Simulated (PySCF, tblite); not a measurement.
**C2H6BrCl3Si2: geometry, infrared bands and NMR shifts**

Aim: predict the infrared bands and NMR shifts of C2H6BrCl3Si2 (`[SiH3][SiH2][C@H](Br)C(Cl)(Cl)Cl`).

Computed with tblite 0.8.0 and PySCF 2.14.0, with density-fitted response routines of our own, on a single molecule in the gas phase. Atoms count from 0, in the outputs and in this text.

## (1) Starting geometry

14 atoms, charge 0, multiplicity 1; geometry from: force field or distance geometry start.

Bonds of the start (Å): Si0–Si1 2.19, Si1–C2 1.80, C2–Br3 1.96, C2–C4 1.50, C4–Cl5 1.77, C4–Cl6 1.78, C4–Cl7 1.78, Si0–H8 1.45, Si0–H9 1.47, Si0–H10 1.47, Si1–H11 1.49, Si1–H12 1.46, C2–H13 1.11.

## (2) Optimising the geometry with GFN2-xTB

The job: settings as JSON, then the geometry in Å.

```
{"job": {"kind": "relax", "xc": "GFN2-xTB", "basis": "xTB"}, "charge": 0, "multiplicity": 1}
Si     2.007300     0.733100     0.075300
Si     0.688200    -0.962900    -0.354600
C     -1.089800    -0.742200    -0.171200
Br    -1.926100    -0.866100    -1.939400
C     -1.592100     0.517200     0.465200
Cl    -1.126400     2.000200    -0.377200
Cl    -1.272700     0.586700     2.214900
Cl    -3.369500     0.469100     0.318300
H      1.385900     2.038900     0.119600
H      3.042400     0.796900    -0.963400
H      2.701700     0.521600     1.348900
H      1.102400    -2.085000     0.542100
H      0.972500    -1.422100    -1.714300
H     -1.524400    -1.586100     0.413400
```

Launch:

```
$ OMP_NUM_THREADS=1 python probes_run.py task.json out
```

The driver reads the jobs from task.json and runs them one after another.

Output:

```text
step      E/eV     max force
  0    -775.38785    3.100
  1    -775.62381    1.139
  2    -775.71814    0.856
  3    -775.81046    0.672
  4    -775.86210    0.643
  5    -775.88892    0.453
  6    -775.91029    0.310
  7    -775.93021    0.385
  8    -775.94995    0.413
  9    -775.97302    0.371
 10    -775.99211    0.306
 11    -776.00213    0.226
 12    -776.00812    0.216
 13    -776.01271    0.173
 14    -776.01701    0.162
 15    -776.02233    0.191
 16    -776.02857    0.211
 17    -776.03497    0.199
 18    -776.04003    0.158
 19    -776.04282    0.133
 20    -776.04449    0.119
 21    -776.04632    0.110
 22    -776.04819    0.133
 23    -776.05001    0.162
 24    -776.05172    0.153
 25    -776.05316    0.111
 26    -776.05418    0.094
 27    -776.05482    0.059
 28    -776.05528    0.057
 29    -776.05584    0.092
 30    -776.05662    0.127
 31    -776.05746    0.113
 32    -776.05808    0.060
 33    -776.05847    0.053
 34    -776.05884    0.065
 35    -776.05936    0.095
 36    -776.06009    0.094
 37    -776.06090    0.096
 38    -776.06157    0.069
 39    -776.06199    0.061
 40    -776.06230    0.063
 41    -776.06260    0.049
 42    -776.06292    0.057
 43    -776.06323    0.046
 44    -776.06353    0.062
 45    -776.06382    0.056
 46    -776.06412    0.055
 47    -776.06444    0.058
 48    -776.06470    0.041
 49    -776.06487    0.027
 50    -776.06499    0.027
 51    -776.06511    0.027
 52    -776.06528    0.038
 53    -776.06552    0.048
 54    -776.06580    0.046
 55    -776.06608    0.042
 56    -776.06631    0.036
 57    -776.06648    0.035
 58    -776.06665    0.039
 59    -776.06685    0.046
 60    -776.06709    0.048
 61    -776.06736    0.058
 62    -776.06769    0.064
 63    -776.06816    0.064
 64    -776.06891    0.102
 65    -776.06999    0.129
 66    -776.07125    0.119
 67    -776.07240    0.088
 68    -776.07327    0.098
 69    -776.07424    0.104
 70    -776.07587    0.142
 71    -776.07828    0.185
 72    -776.08030    0.174
 73    -776.08175    0.142
 74    -776.08368    0.091
 75    -776.08471    0.077
 76    -776.08568    0.070
 77    -776.08699    0.109
 78    -776.08895    0.137
 79    -776.08998    0.150
 80    -776.09313    0.158
 81    -776.09490    0.108
 82    -776.09673    0.080
 83    -776.09775    0.114
 84    -776.09967    0.119
 85    -776.10184    0.148
 86    -776.10525    0.183
 87    -776.10734    0.109
 88    -776.10891    0.094
 89    -776.10994    0.110
 90    -776.11092    0.110
 91    -776.11280    0.099
 92    -776.11424    0.074
 93    -776.11525    0.076
 94    -776.11567    0.085
 95    -776.11625    0.061
 96    -776.11691    0.055
 97    -776.11833    0.082
 98    -776.11986    0.106
 99    -776.12203    0.163
100    -776.12410    0.121
101    -776.12591    0.101
102    -776.12728    0.088
103    -776.12808    0.111
104    -776.12910    0.075
105    -776.13026    0.071
106    -776.13158    0.067
107    -776.13275    0.071
108    -776.13398    0.090
109    -776.13539    0.098
110    -776.13685    0.085
111    -776.13877    0.085
112    -776.14055    0.097
113    -776.14162    0.077
114    -776.14162    0.152
115    -776.14263    0.054
116    -776.14285    0.039
117    -776.14319    0.030
118    -776.14338    0.036
119    -776.14366    0.040
120    -776.14385    0.028
121    -776.14401    0.026
122    -776.14411    0.027
123    -776.14425    0.028
124    -776.14442    0.026
125    -776.14464    0.032
126    -776.14488    0.031
127    -776.14511    0.030
128    -776.14527    0.026
129    -776.14536    0.019
130    -776.14542    0.023
131    -776.14549    0.023
132    -776.14559    0.027
133    -776.14572    0.028
134    -776.14586    0.034
135    -776.14600    0.031
136    -776.14615    0.027
137    -776.14636    0.033
138    -776.14671    0.050
139    -776.14730    0.075
140    -776.14823    0.096
141    -776.14957    0.102
142    -776.15139    0.132
143    -776.15351    0.173
144    -776.15592    0.136
145    -776.14994    0.418
146    -776.15559    0.201
147    -776.14033    0.405
148    -776.16047    0.090
149    -776.16224    0.099
150    -776.15960    0.287
151    -776.16506    0.097
152    -776.16630    0.096
153    -776.16626    0.209
154    -776.16929    0.082
155    -776.17023    0.074
156    -776.17213    0.061
157    -776.17281    0.040
158    -776.17327    0.044
159    -776.17366    0.050
160    -776.17404    0.036
161    -776.17443    0.034
162    -776.17477    0.039
163    -776.17507    0.034
164    -776.17529    0.031
165    -776.17540    0.027
166    -776.17549    0.024
167    -776.17555    0.021
168    -776.17560    0.018
169    -776.17566    0.015
170    -776.17572    0.015
171    -776.17576    0.014
172    -776.17579    0.014
173    -776.17581    0.012
174    -776.17583    0.010
175    -776.17584    0.006
```

Step by step: (not every step is listed)

| step | energy from step 0 (eV) | largest force (eV/Å) |
| --- | --- | --- |
| 0 | 0.0000 | 3.0995 |
| 1 | -0.2360 | 1.1392 |
| 2 | -0.3303 | 0.8561 |
| 3 | -0.4226 | 0.6716 |
| 4 | -0.4743 | 0.6434 |
| 5 | -0.5011 | 0.4530 |
| 6 | -0.5224 | 0.3098 |
| 7 | -0.5424 | 0.3848 |
| 8 | -0.5621 | 0.4129 |
| 24 | -0.6639 | 0.1528 |
| 40 | -0.6745 | 0.0634 |
| 56 | -0.6785 | 0.0363 |
| 72 | -0.6925 | 0.1745 |
| 88 | -0.7211 | 0.0937 |
| 104 | -0.7413 | 0.0748 |
| 120 | -0.7560 | 0.0280 |
| 136 | -0.7583 | 0.0272 |
| 152 | -0.7785 | 0.0956 |
| 168 | -0.7878 | 0.0177 |
| 170 | -0.7879 | 0.0150 |
| 171 | -0.7879 | 0.0142 |
| 172 | -0.7879 | 0.0145 |
| 173 | -0.7880 | 0.0117 |
| 174 | -0.7880 | 0.0099 |
| 175 | -0.7880 | 0.0064 |

Distances of close pairs at the start and the end, largest changes first:

| bond | before (Å) | after (Å) | change (Å) |
| --- | --- | --- | --- |
| Si1–C2 | 1.801 | 1.940 | +0.139 |
| Si0–Si1 | 2.191 | 2.316 | +0.125 |
| Si1–H11 | 1.495 | 1.467 | -0.028 |
| C2–H13 | 1.115 | 1.091 | -0.024 |
| Si0–H8 | 1.447 | 1.462 | +0.016 |
| C4–Cl7 | 1.784 | 1.796 | +0.011 |
| C2–Br3 | 1.960 | 1.949 | -0.010 |
| C4–Cl5 | 1.768 | 1.776 | +0.008 |

The end geometry stands in the next job.

## (3) Harmonic vibrations with GFN2-xTB

The job: settings as JSON, then the geometry in Å.

```
{"job": {"kind": "ir", "xc": "GFN2-xTB", "basis": "xTB"}, "charge": 0, "multiplicity": 1}
Si     2.089977     0.858627    -0.243702
Si     0.744861    -1.025981    -0.175834
C     -1.151194    -0.642492    -0.320386
Br    -1.463949     0.081236    -2.103333
C     -1.700063     0.300799     0.701089
Cl    -0.951541     1.908472     0.600324
Cl    -1.361234    -0.364805     2.320349
Cl    -3.477390     0.511180     0.557179
H      1.660266     1.842569    -1.236711
H      3.437688     0.405964    -0.598165
H      2.169953     1.508290     1.065958
H      0.832055    -1.886277     1.009133
H      0.899610    -1.931958    -1.321521
H     -1.729717    -1.566096    -0.276547
```

Output:

```text
mode    cm-1     km/mol
  1      18.7      0.09
  2      58.5      0.52
  3      92.9      2.63
  4     120.0      1.88
  5     139.0      0.68
  6     153.6      0.75
  7     170.9      0.21
  8     189.2      2.95
  9     225.4     11.05
 10     258.6      8.08
 11     284.8      3.89
 12     355.9      5.74
 13     372.8     36.68
 14     449.0     21.62
 15     478.7     34.64
 16     489.2     10.75
 17     520.6      0.36
 18     563.1     12.57
 19     640.7      9.49
 20     655.4     45.56
 21     668.0     97.34
 22     710.4    542.19
 23     765.1     79.85
 24     780.0    183.81
 25     801.1    165.86
 26     807.5    116.57
 27     825.8    127.21
 28    1068.4     20.42
 29    1116.1     23.96
 30    1211.8     15.43
 31    2216.6    181.00
 32    2240.9     68.65
 33    2244.6    388.67
 34    2251.6    288.36
 35    2267.2    264.48
 36    2957.5      8.60
```

Which atoms move in the most intense modes:

| cm⁻¹ | km/mol | atoms |
| --- | --- | --- |
| 710 | 542.2 | C4 20 %, H11 17 %, H12 17 %, C2 14 % |
| 780 | 183.8 | H8 26 %, H10 24 %, H12 13 % |
| 801 | 165.9 | H8 49 %, H9 24 %, H10 18 % |
| 826 | 127.2 | H11 41 %, H12 39 % |
| 2217 | 181.0 | H12 64 %, H11 25 % |
| 2245 | 388.7 | H9 94 % |
| 2252 | 288.4 | H10 85 %, H12 11 % |
| 2267 | 264.5 | H8 89 % |

## (4) Nuclear shieldings: PBE0/pcSseg-1

The job, as its differences from that of step 3:

```diff
@@ -1,2 +1,2 @@
-{"job": {"kind": "ir", "xc": "GFN2-xTB", "basis": "xTB"}, "charge": 0, "multiplicity": 1}
+{"job": {"kind": "nmr", "xc": "PBE0", "basis": "pcSseg-1"}, "charge": 0, "multiplicity": 1}
 Si     2.089977     0.858627    -0.243702
```

Level: GIAO PBE0/pcSseg-1 NMR shielding, non-relativistic, gas phase.

Output:

```text
coarse grid: 64296 points
cycle   1  E = -4611.9838166158  dE = -4.063e-01  |g| = 8.959e-01  |ddm| = 3.765e+00
cycle   2  E = -4611.7551411149  dE =  2.287e-01  |g| = 1.241e+00  |ddm| = 1.631e+00
cycle   3  E = -4612.0636441392  dE = -3.085e-01  |g| = 2.991e-01  |ddm| = 1.367e+00
cycle   4  E = -4612.0818427865  dE = -1.820e-02  |g| = 8.296e-02  |ddm| = 3.412e-01
cycle   5  E = -4612.0830088853  dE = -1.166e-03  |g| = 2.501e-02  |ddm| = 9.800e-02
cycle   6  E = -4612.0831674299  dE = -1.585e-04  |g| = 4.609e-03  |ddm| = 2.788e-02
cycle   7  E = -4612.0831719544  dE = -4.525e-06  |g| = 8.530e-04  |ddm| = 5.982e-03
final grid: 126816 points
cycle   8  E = -4612.0831810213  dE = -7.197e-08  |g| = 9.102e-04  |ddm| = 3.187e-03
cycle   9  E = -4612.0831809946  dE =  2.667e-08  |g| = 1.044e-03  |ddm| = 2.577e-03
cycle  10  E = -4612.0831811975  dE = -2.029e-07  |g| = 1.660e-04  |ddm| = 1.276e-03
cycle  11  E = -4612.0831812042  dE = -6.653e-09  |g| = 3.064e-05  |ddm| = 1.979e-04
cycle  12  E = -4612.0831812044  dE = -2.401e-10  |g| = 3.748e-06  |ddm| = 3.955e-05
converged SCF energy = -4612.0831812044

GIAO shielding tensors (ppm)
atom      isotropic    diamagn.    paramagn.     s11        s22        s33       span
  0 Si     463.783     877.399    -413.616    456.535    459.785    475.027     18.492
  1 Si     406.798     876.841    -470.044    365.971    392.711    461.711     95.740
  2 C      124.285     248.384    -124.099     97.281    127.131    148.444     51.164
  3 Br    2049.231    3120.939   -1071.708   1481.131   1772.852   2893.711   1412.580
  4 C       58.651     240.830    -182.179     51.706     61.802     62.445     10.739
  5 Cl     476.035    1145.267    -669.232    142.468    373.974    911.662    769.193
  6 Cl     446.164    1145.171    -699.007    124.768    311.186    902.538    777.770
  7 Cl     421.566    1144.470    -722.904     59.859    253.793    951.046    891.187
  8 H       27.789      27.354       0.435     23.567     28.095     31.705      8.138
  9 H       28.221      27.207       1.013     24.137     25.065     35.459     11.322
 10 H       27.997      27.413       0.585     23.541     27.461     32.991      9.450
 11 H       26.929      27.310      -0.381     22.006     26.054     32.728     10.721
 12 H       27.558      27.791      -0.233     22.960     26.326     33.387     10.427
 13 H       27.368      28.972      -1.605     23.169     26.753     32.181      9.011
```

Wall time 2 min (1 thread of Arm Neoverse N1, shared host); peak memory 1 GiB.

Shifts follow as δ = σ(reference) − σ, with reference shieldings (ppm) from runs at the same level and on the same kind of geometry: 1H TMS 31.72, 13C TMS 186.9, 29Si TMS 349.2, 35Cl HCl 950, 79Br HBr 2622. The references are single molecules in the gas phase. Atoms listed in one row are averaged.

| atoms | environment | σ (ppm) | δ (ppm) | δ scaled to CDCl3 |
| --- | --- | --- | --- | --- |
| C4 | fully substituted sp3 carbon bonded to 3 Cl | 58.7 | 128.3 | 123.3 |
| C2 | sp3 CH bonded to Br and Si | 124.3 | 62.6 | 44.4 |
| H11 | hydrogen on a silicon bonded to C, Si | 26.93 | 4.79 | – |
| H13 | hydrogen on an sp3 CH bonded to Br and Si | 27.37 | 4.35 | 4.21 |
| H12 | hydrogen on a silicon bonded to C, Si | 27.56 | 4.16 | – |
| H8, H9, H10 | hydrogen on a silicon bonded to Si | 28.00 | 3.71 | – |
| Si1 | silicon bonded to C, Si, 2 H | 406.8 | -57.6 | – |
| Si0 | silicon bonded to Si, 3 H | 463.8 | -114.6 | – |
| Br3 | bromine bonded to C | 2049 | 573 | – |
| Cl5, Cl6, Cl7 | chlorine bonded to C | 448 | 502 | – |

The scaled column applies a straight-line fit of computed shieldings to shifts measured in CDCl3, with any fitted terms for Cl, Br or S neighbours (root-mean-square error 0.16 ppm for H, 1.9 ppm for C).

Charges from the same density, by scheme (e):

| atoms | Mulliken | IAO | Hirshfeld | ESP fit |
| --- | --- | --- | --- | --- |
| Si0 | 0.19 | 0.30 | 0.20 | 0.19 |
| Si1 | 0.39 | 0.44 | 0.21 | 0.34 |
| C2 | -0.37 | -0.41 | -0.12 | -0.84 |
| Br3 | -0.07 | -0.02 | -0.01 | 0.11 |
| C4 | -0.35 | 0.03 | 0.09 | -0.58 |
| Cl5, Cl6, Cl7 | 0.06 | -0.03 | -0.01 | 0.16 |

Mayer bond orders: Si0–Si1 0.91, Si1–C2 0.75, C2–Br3 1.03, C2–C4 0.88, C4–Cl5 1.03, C4–Cl6 1.04, C4–Cl7 1.04.

The fields below are evaluated on a grid from the run's orbitals.

Frontier orbitals at PBE0/pcSseg-1, with the share of their density that lies nearest to each atom:

| orbital | energy (eV) | lies on |
| --- | --- | --- |
| HOMO | -8.17 | Br3 72 %; C2 7 % |
| LUMO | -1.18 | Br3 20 %; C4 19 %; Cl5, Cl7 about 15 % each |

ELF in a plane through or near 7 of the atoms.

Ten even steps from '0' (0.00) to '9' (1.00):
```
0000000000000000000000000000
0000000000000000000000000000
0000000000000012220000000000
0000000000000157763000000000
0000000000001578983002310000
0000000122003834482047741000
0000001344202827261279962000
0000012222310676875651473000
0002687178031002513852584100
0006999377186214876568984100
0008999933996387375015752000
0006999847941198167301320000
0001686103514267899930000000
0000000002798731499950000000
0000000003999930058710000000
0000000003999930000000000000
0000000001699820000000000000
0000000000011100000000000000
0000000000000000000000000000
0000000000000000000000000000
```
The map spans 12.2 Å across and 9.9 Å up, centred on the molecule. Atoms in the plane (x, y in Å): Si0 (-2.2, 0.5), C2 (1.2, -0.6), C4 (1.7, 0.7), Cl5 (0.7, 2.1), Cl7 (3.4, 1.0), H9 (-3.5, -0.2), H13 (1.9, -1.4).

log10 of the density (e/Å³) in the same plane.

Ten even steps from '0' (-4.0) to '9' (1.4):
```
0000000000000000000000000000
0000000000000122221000000000
0000000000012334432100000000
0000001122223455554322211000
0000012233334567765444332100
0000123444445689875555543210
0001234555545689876667654310
0012345666655677777778765320
0123456699665556787778765320
0123567799766556777677764320
0123577766666667876555543210
0123466666667777877544432100
0012344445668866777643211000
0001223334567655566542100000
0000112234567654444431000000
0000000123456543222210000000
0000000122344432211000000000
0000000011222221000000000000
0000000000111110000000000000
0000000000000000000000000000
```
The map spans 12.2 Å across and 9.9 Å up, centred on the molecule. Atoms in the plane (x, y in Å): Si0 (-2.2, 0.5), C2 (1.2, -0.6), C4 (1.7, 0.7), Cl5 (0.7, 2.1), Cl7 (3.4, 1.0), H9 (-3.5, -0.2), H13 (1.9, -1.4).

On the surface of density 0.002 e/bohr³ the electrostatic potential runs from -0.52 V near Br3 to 1.37 V near H13.

## (5) What came out

| quantity | value |
| --- | --- |
| strongest single infrared mode (GFN2-xTB) | 710 cm⁻¹, 542 km/mol |
| zero-point energy (GFN2-xTB) | 41.7 kcal/mol |
| 13C shifts against TMS (PBE0/pcSseg-1) | 128.3, 62.6 ppm |
| 1H shifts against TMS (PBE0/pcSseg-1, means over atoms taken as alike) | 4.79, 4.35, 4.16, 3.71 ppm |
| 29Si shifts against TMS (PBE0/pcSseg-1) | -57.6, -114.6 ppm |
| 79Br shifts against HBr (PBE0/pcSseg-1) | 573 ppm |
| 35Cl shifts against HCl (PBE0/pcSseg-1, means over atoms taken as alike) | 502 ppm |
| surface potential, least and greatest | -0.52 V and 1.37 V |

What this shows: Over 175 steps the energy fell by 0.788 eV; of the close pairs, Si1–C2 changed most, 1.801 to 1.940 Å. All 36 modes are real, so the xTB geometry is a minimum. The strongest single mode, at 710 cm⁻¹, has its largest shares on C4, H11, H12 and C2 (the list is cut at 4 atoms). GFN2-xTB is a fitted tight-binding method: band positions and strengths are rough. Its intensities can rank the bands wrongly. C2, C4 stand next to heavy halogen, whose spin-orbit shielding this run leaves out, so the computed shift lies too far downfield, most of all for carbon beside Br or I. At PBE0/pcSseg-1: The widest tensor belongs to Br3: span 1413 ppm, with a paramagnetic part of -1072 ppm. By nearest atom (PBE0/pcSseg-1), the HOMO sits on Br3 72 %; C2 7 % and the LUMO on Br3 20 %; C4 19 %. Spin-orbit coupling is left out, which matters for shieldings and couplings at and beside the heavy atoms.
